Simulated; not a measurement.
# MnSe: the cost of one run

Computed with an electronic-structure code (DFT PBE, scalar-relativistic, plane waves, PAW, unless a step's input says otherwise).

5 further runs of the same task are left out: 1 that didn't finish, 4 set aside as unsound or not needed.

## Step 1: Starting point

The structure is cubic, space group F-43m (No. 216). The conventional cell has a = 5.820 Å, b = 5.820 Å, c = 5.820 Å, α = 90.00°, β = 90.00°, γ = 90.00°. Mn (site symmetry -43m) is surrounded by 4 Se at 2.52 Å. Around Se (site symmetry -43m) lie 4 Mn at 2.52 Å.

As a file:

```cif
data_structure
_symmetry_space_group_name_H-M 'F-43m'
_symmetry_Int_Tables_number 216
_cell_length_a 5.8200
_cell_length_b 5.8200
_cell_length_c 5.8200
_cell_angle_alpha 90.000
_cell_angle_beta 90.000
_cell_angle_gamma 90.000
_cell_volume 197.14
loop_
_atom_site_label
_atom_site_type_symbol
_atom_site_symmetry_multiplicity
_atom_site_Wyckoff_symbol
_atom_site_fract_x
_atom_site_fract_y
_atom_site_fract_z
_atom_site_occupancy
Mn1 Mn 4 a 0.00000 0.00000 0.00000 1
Se1 Se 4 c 0.25000 0.25000 0.25000 1
```

Source of the structure: the Crystallography Open Database.

## Step 5: The grid

The energy is mapped over volume and a fixed ferromagnetic moment.

- volume per atom: 5 values from 21.41 to 30.81 Å³
- total spin moment of the cell, held fixed: 7 values from 0.00 to 3.50 μB

Nothing else is relaxed (shape and fractional coordinates fixed). Points are written as (first, second).

(The set-up runs are not shown.)

## Step 6: The run at (26.11 Å³, 0.00 μB)

File input.yaml:

```yaml
crystal:
  lattice:
    - [0.0, 2.9667776877, 2.9667776877]
    - [2.9667776877, 0.0, 2.9667776877]
    - [2.9667776877, 2.9667776877, 0.0]
  atoms:
    - { symbol: Mn, position: [0.0, 0.0, 0.0] }
    - { symbol: Se, position: [0.75, 0.75, 0.75] }
basis:
  ecutwfc: 520.0
kpoints:
  mp_grid: { grid: [14, 14, 14] }
hamiltonian:
  xc: pbe
scf:
  occupations: { method: gaussian, width: 0.15 }
  lower_state_search: "off"
output:
  forces: true
  stress: true
  eigenvalues: true
```

Command:

```bash
$ dft run input.yaml --threads 2 --pin off --max-ram 4096MiB --backend cpu --events-out ev --progress --plain --runs-dir out
```

Q: Estimate wall time and peak memory on 2 threads of Intel Xeon at 2.70GHz, shared host.

About 7.2 s, with a peak of 0.49 GiB.
